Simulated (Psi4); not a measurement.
# PBE0/aug-cc-pVDZ run of BH5Se (SMILES [BH3-][SeH2+])

Aim: the vertical electron affinity of BH5Se at PBE0/aug-cc-pVDZ, from 2 runs. 

The calculation is run with Psi4 1.11.

2 further runs of the same task are left out: 2 set aside as unsound or not needed.

## Step 1: Starting point

The species is BH5Se (7 atoms), meant as a singlet with charge 0. As SMILES, `[BH3-][SeH2+]`. The shape is that of a PBE0-D4/def2-TZVP optimisation.

Bond lengths: B1–Se2 2.124 Å, B1–H3 1.201 Å, B1–H4 1.207 Å, B1–H5 1.207 Å, Se2–H6 1.472 Å, Se2–H7 1.472 Å. Angles: B1–Se2–H6 102.0°, B1–Se2–H7 102.0°, Se2–B1–H3 105.8°, Se2–B1–H4 99.6°, Se2–B1–H5 99.6°, H6–Se2–H7 91.2°, H3–B1–H4 116.7°, H3–B1–H5 116.7°, H4–B1–H5 114.6°.

## Step 2: Energy and gradient at PBE0/aug-cc-pVDZ

Contents of bh5se.json:

```json
{
 "schema_name": "qcschema_input",
 "schema_version": 1,
 "molecule": {
  "schema_name": "qcschema_molecule",
  "schema_version": 2,
  "symbols": ["B", "Se", "H", "H", "H", "H", "H"],
  "geometry": [-1.28482479, -0.80596819, -0.90404498, 1.87479729, 1.46699439, 0.07766774, -1.88821434, -1.87914366, 1.00306663, -0.34317426, -2.08153333, -2.54300445, -2.70079658, 0.81409401, -1.65936851, 1.00779094, 2.67849781, 2.42678629, 3.45007299, -0.32125344, 1.51234782],
  "molecular_charge": 0,
  "molecular_multiplicity": 1,
  "fix_symmetry": "c1",
  "fix_com": true,
  "fix_orientation": true
 },
 "driver": "gradient",
 "model": {
  "method": "pbe0",
  "basis": "aug-cc-pVDZ"
 },
 "keywords": {
  "puream": true,
  "e_convergence": 1e-09,
  "d_convergence": 1e-08,
  "scf_type": "pk",
  "dft_radial_points": 99,
  "dft_spherical_points": 590
 }
}
```

Run with:

```console
psi4 --qcschema bh5se.json -n 1 --memory 1600MB
```

stdout:

```text
[...]
  Running in c1 symmetry.
[...]
  Nuclear repulsion =   97.685308496597756
[...]
  Multiplicity = 1
[...]
  Nalpha       = 22
  Nbeta        = 22
[...]
    Number of basis functions: 104
[...]
   @RKS iter   1: -2428.57836692391447   -2.26668e+00   9.89880e-03 DIIS/ADIIS
[...]
   @RKS iter  10: -2429.01974097720722   -4.27463e-11   9.52907e-09 DIIS
[...]
    Orbital Energies [Eh]
    ---------------------
    Doubly Occupied:
       1A   -454.376741     2A    -58.323092     3A    -52.335062
       4A    -52.334292     5A    -52.332564     6A     -7.976580
       7A     -6.739716     8A     -5.902360     9A     -5.899522
      10A     -5.892602    11A     -2.224157    12A     -2.223060
      13A     -2.217192    14A     -2.215121    15A     -2.213982
      16A     -0.792292    17A     -0.519257    18A     -0.474878
      19A     -0.410309    20A     -0.323973    21A     -0.316721
      22A     -0.305864
[...]
  @RKS Final Energy: -2429.01974097720722
   => Energetics <=
    Nuclear Repulsion Energy =             97.6853084965977558
    One-Electron Energy =               -3571.8011119839211460
    Two-Electron Energy =                1115.0290314514331840
    DFT Exchange-Correlation Energy =     -69.9329689413172275
    Empirical Dispersion Energy =           0.0000000000000000
    VV10 Nonlocal Energy =                  0.0000000000000000
    Total Energy =                      -2429.0197409772072206
[...]
 Multipole Moments:
 ------------------------------------------------------------------------------------
     Multipole            Electronic (a.u.)      Nuclear  (a.u.)        Total (a.u.)
 ------------------------------------------------------------------------------------
 L = 1.  Multiply by 2.5417464519 to convert [e a0] to [Debye]
 Dipole X            :        -55.7694386           56.8446627            1.0752241
 Dipole Y            :        -44.4002010           45.0586297            0.6584287
 Dipole Z            :          1.8511732           -1.1396940            0.7114793
 Magnitude           :                                                    1.4477009
[...]
  -Total Gradient:
     Atom            X                  Y                   Z
    ------   -----------------  -----------------  -----------------
       1       -0.000861170556    -0.000579774179    -0.000418920822
       2       -0.000686635692    -0.001504314773     0.003066775499
       3        0.001188681437     0.002003629554    -0.003389354271
       4       -0.001602445756     0.002246535899     0.002802042535
       5        0.002477328696    -0.002769505752     0.001270312891
       6        0.000882321519    -0.001099283520    -0.002090283311
       7       -0.001397719354     0.001703023023    -0.001240620692
[...]
```

The result, in JSON:

```text
{
 "driver": "gradient",
 "model": {
  "method": "pbe0",
  "basis": "aug-cc-pVDZ"
 },
 "success": true,
 "return_result": [-0.0008611705558552868, -0.0005797741792478578, -0.0004189208221310418, -0.000686635692333671, -0.0015043147728670547, 0.0030667754985355955, 0.0011886814369342497, 0.0020036295536917798, -0.003389354270711159, -0.0016024457561466393, 0.0022465358992025675, 0.002802042535080901, 0.0024773286957559815, -0.002769505751906612, 0.0012703128905385552, 0.0008823215192288042, -0.0010992835195503675, -0.002090283311194957, -0.0013977193539986, 0.0017030230231534355, -0.001240620692350508],
 "properties": {
  "calcinfo_nbasis": 104,
  "calcinfo_nmo": 104,
  "calcinfo_nalpha": 22,
  "calcinfo_nbeta": 22,
  "calcinfo_natom": 7,
  "nuclear_repulsion_energy": 97.68530849659776,
  "return_energy": -2429.019740977207,
  "return_gradient": [-0.0008611705558552868, -0.0005797741792478578, -0.0004189208221310418, -0.000686635692333671, -0.0015043147728670547, 0.0030667754985355955, 0.0011886814369342497, 0.0020036295536917798, -0.003389354270711159, -0.0016024457561466393, 0.0022465358992025675, 0.002802042535080901, 0.0024773286957559815, -0.002769505751906612, 0.0012703128905385552, 0.0008823215192288042, -0.0010992835195503675, -0.002090283311194957, -0.0013977193539986, 0.0017030230231534355, -0.001240620692350508],
  "scf_one_electron_energy": -3571.801111983921,
  "scf_two_electron_energy": 1115.0290314514332,
  "scf_xc_energy": -69.93296894131723,
  "scf_dipole_moment": [1.0752240691903907, 0.6584287315412354, 0.7114792682003359],
  "scf_total_energy": -2429.019740977207,
  "scf_total_gradient": [-0.0008611705558552868, -0.0005797741792478578, -0.0004189208221310418, -0.000686635692333671, -0.0015043147728670547, 0.0030667754985355955, 0.0011886814369342497, 0.0020036295536917798, -0.003389354270711159, -0.0016024457561466393, 0.0022465358992025675, 0.002802042535080901, 0.0024773286957559815, -0.002769505751906612, 0.0012703128905385552, 0.0008823215192288042, -0.0010992835195503675, -0.002090283311194957, -0.0013977193539986, 0.0017030230231534355, -0.001240620692350508],
  "scf_iterations": 10
 }
}
```

It took 44 s on 1 thread of Intel Xeon 6975P-C (Granite Rapids), shared host; peak memory 0.88 GiB.

## Step 3: The doublet anion at the same level

Contents of bh5se.inp:

```
memory 1.6 GB

molecule mol {
  -1 2
  B     -0.679900    -0.426500    -0.478400
  Se     0.992100     0.776300     0.041100
  H     -0.999200    -0.994400     0.530800
  H     -0.181600    -1.101500    -1.345700
  H     -1.429200     0.430800    -0.878100
  H      0.533300     1.417400     1.284200
  H      1.825700    -0.170000     0.800300
  symmetry c1
  no_reorient
  no_com
}

set globals {
  basis                aug-cc-pVDZ
  reference            uks
  puream               true
  e_convergence        1e-09
  d_convergence        1e-08
  scf_type             pk
  dft_radial_points    99
  dft_spherical_points 590
  maxiter              200
}

e, wfn = gradient("pbe0", return_wfn=True)
oeprop(wfn, "DIPOLE", "QUADRUPOLE", "MULLIKEN_CHARGES")
```

Run with:

```console
psi4 -i bh5se.inp -o bh5se.out -n 1
```

bh5se.out, shortened:

```text
[...]
  Running in c1 symmetry.
[...]
  Nuclear repulsion =   97.685308488083919
[...]
  Multiplicity = 2
[...]
  Nalpha       = 23
  Nbeta        = 22
[...]
    Number of basis functions: 104
[...]
   @UKS iter   1: -2428.17309359876435   -1.86141e+00   1.15778e-02 DIIS/ADIIS
[...]
   @UKS iter  15: -2429.01293981487470   -8.64020e-12   3.53233e-09 DIIS
[...]
   @S^2 Observed:                7.504551126E-01
[...]
  @UKS Final Energy: -2429.01293981487470
   => Energetics <=
    Nuclear Repulsion Energy =             97.6853084880839191
    One-Electron Energy =               -3578.6928576525424432
    Two-Electron Energy =                1122.0100421848194401
    DFT Exchange-Correlation Energy =     -70.0154328352353446
    Empirical Dispersion Energy =           0.0000000000000000
    VV10 Nonlocal Energy =                  0.0000000000000000
    Total Energy =                      -2429.0129398148746986
[...]
  -Total Gradient:
     Atom            X                  Y                   Z
    ------   -----------------  -----------------  -----------------
       1       -0.005999039692    -0.004552003083    -0.001109440884
       2        0.001247678588    -0.003574354554     0.015035072971
       3        0.002799479470     0.003501267695    -0.003999292723
       4        0.000218119903     0.004354603418     0.004339840886
       5        0.005312882354    -0.001908837119     0.002427423468
       6        0.005711767012    -0.008124455904    -0.011154638499
       7       -0.009290411401     0.010304165480    -0.005538952810
[...]
 Multipole Moments:
 ------------------------------------------------------------------------------------
     Multipole            Electronic (a.u.)      Nuclear  (a.u.)        Total (a.u.)
 ------------------------------------------------------------------------------------
[...]
  Mulliken Charges: (a.u.)
   Center  Symbol    Alpha    Beta     Spin     Total
       1     B     2.91814  3.56363 -0.64549 -1.48177
       2    SE    16.20369 17.16265 -0.95896  0.63366
       3     H     0.18559  0.13403  0.05156  0.68039
       4     H     0.30633  0.21303  0.09330  0.48064
       5     H     0.30632  0.21299  0.09333  0.48069
       6     H     1.53997  0.35682  1.18315 -0.89680
       7     H     1.53995  0.35685  1.18310 -0.89681
   Total alpha = 23.00000, Total beta = 22.00000, Total charge = -1.00000
    Psi4 run time: 0:00:54.24
```

Run time: 55 s. Hardware: 1 thread of Intel Xeon 6975P-C (Granite Rapids), shared host; peak memory 0.88 GiB.

## Step 4: Outcome

Level: PBE0/aug-cc-pVDZ.

| quantity | value |
| --- | --- |
| singlet BH5Se: total energy | -2429.01974 Eh |
| singlet BH5Se: dipole moment | 3.68 D |
| singlet BH5Se: HOMO energy | -8.32 eV |
| singlet BH5Se: LUMO energy | -0.83 eV |
| singlet BH5Se: HOMO–LUMO gap | 7.50 eV |
| singlet BH5Se: largest force on an atom | 0.211 eV/Å |
| doublet anion: total energy | -2429.01294 Eh |
| doublet anion: HOMO energy (highest over α and β) | 1.25 eV |
| doublet anion: LUMO energy (lowest over α and β) | 2.66 eV |
| doublet anion: ⟨S²⟩ | 0.750 |
| doublet anion: largest force on an atom | 0.797 eV/Å |
| vertical electron affinity (to the doublet anion) | -0.185 eV |

In words: The anion lies 0.19 eV (17.9 kJ/mol) above the neutral: the electron isn't bound at this level, and such a value depends on the basis. Mulliken charges (doublet anion) run from -1.48 on B1 to +0.68 on H3; in a basis this large or diffuse they mean little. The HOMO (doublet anion) lies at positive energy, 1.25 eV; only total energies tell whether the electron is bound.
